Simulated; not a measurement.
# SiBH7N2O: geometry optimisation

Method: RKS PBE0-D4/def2-SVPD; program: unnamed code.

## (1) The system as given

12 atoms, charge 0, spin multiplicity 1.

Atoms are counted from 1 here; the program's logs count them from 0.

Bond lengths: N1–B2 1.430 Å, N1–H6 1.016 Å, N1–H7 1.015 Å, B2–N3 1.427 Å, B2–O4 1.397 Å, N3–H8 1.015 Å, N3–H9 1.014 Å, O4–Si5 1.677 Å, Si5–H10 1.509 Å, Si5–H11 1.502 Å, Si5–H12 1.501 Å. Angles: B2–N1–H6 122.9°, B2–N1–H7 123.5°, H6–N1–H7 113.6°, N1–B2–N3 122.0°, N1–B2–O4 121.2°, N3–B2–O4 116.7°, B2–N3–H8 121.1°, B2–N3–H9 124.6°, H8–N3–H9 114.2°, B2–O4–Si5 135.5°, O4–Si5–H10 111.4°, O4–Si5–H11 109.0°, O4–Si5–H12 108.9°, H10–Si5–H11 109.0°, H10–Si5–H12 109.0°, H11–Si5–H12 109.5°.

Geometry (Å):

```mol
BH7N2OSi
  3D, bonds by distance, orders not assigned

 12 11  0  0  0  0  0  0  0  0999 V2000
   -1.0606    1.0067    0.5765 N   0  0
   -0.2919   -0.1914    0.7110 B   0  0
   -0.4018   -1.0364    1.8550 N   0  0
    0.6050   -0.5920   -0.2826 O   0  0
    1.0856    0.0067   -1.7734 Si  0  0
   -0.9845    1.6240   -0.2269 H   0  0
   -1.7210    1.3310    1.2763 H   0  0
    0.1458   -1.8878    1.9336 H   0  0
   -1.0134   -0.8605    2.6451 H   0  0
    0.4108    1.3197   -2.0841 H   0  0
    0.7305   -0.9898   -2.8394 H   0  0
    2.5723    0.2145   -1.7570 H   0  0
  1  2  8  0
  1  6  8  0
  1  7  8  0
  2  3  8  0
  2  4  8  0
  3  8  8  0
  3  9  8  0
  4  5  8  0
  5 10  8  0
  5 11  8  0
  5 12  8  0
M  END
```

## (2) Relaxation

Contents of input.yaml:

```yaml
crystal:
  periodic: [false, false, false]
  atoms:
    - { symbol: "N", position_ang: [-1.060576, 1.006722, 0.576473] }
    - { symbol: B, position_ang: [-0.291913, -0.19141, 0.710988] }
    - { symbol: "N", position_ang: [-0.401833, -1.03638, 1.855039] }
    - { symbol: O, position_ang: [0.605047, -0.592015, -0.282603] }
    - { symbol: Si, position_ang: [1.085589, 0.006696, -1.773403] }
    - { symbol: H, position_ang: [-0.984504, 1.624046, -0.226923] }
    - { symbol: H, position_ang: [-1.721005, 1.330996, 1.276293] }
    - { symbol: H, position_ang: [0.145792, -1.887775, 1.933552] }
    - { symbol: H, position_ang: [-1.013353, -0.860467, 2.645082] }
    - { symbol: H, position_ang: [0.4108, 1.319656, -2.084069] }
    - { symbol: H, position_ang: [0.730515, -0.989824, -2.839361] }
    - { symbol: H, position_ang: [2.57234, 0.214455, -1.756968] }
basis:
  gaussian: { orbitals: def2-SVPD }
hamiltonian:
  xc: pbe0
  dispersion: d4
output:
  forces: true
relax:
  f_tol: 0.003
  max_steps: 120
```

On the command line:

```console
dft run input.yaml --threads 1 --pin off --max-ram 2560MiB --backend cpu --events-out ev --progress --plain --runs-dir out
```

**Question.** How long does this run take on 1 thread of Arm Neoverse V2, shared host, and how much memory does it need?

About 52 s, with a peak of 0.38 GiB.
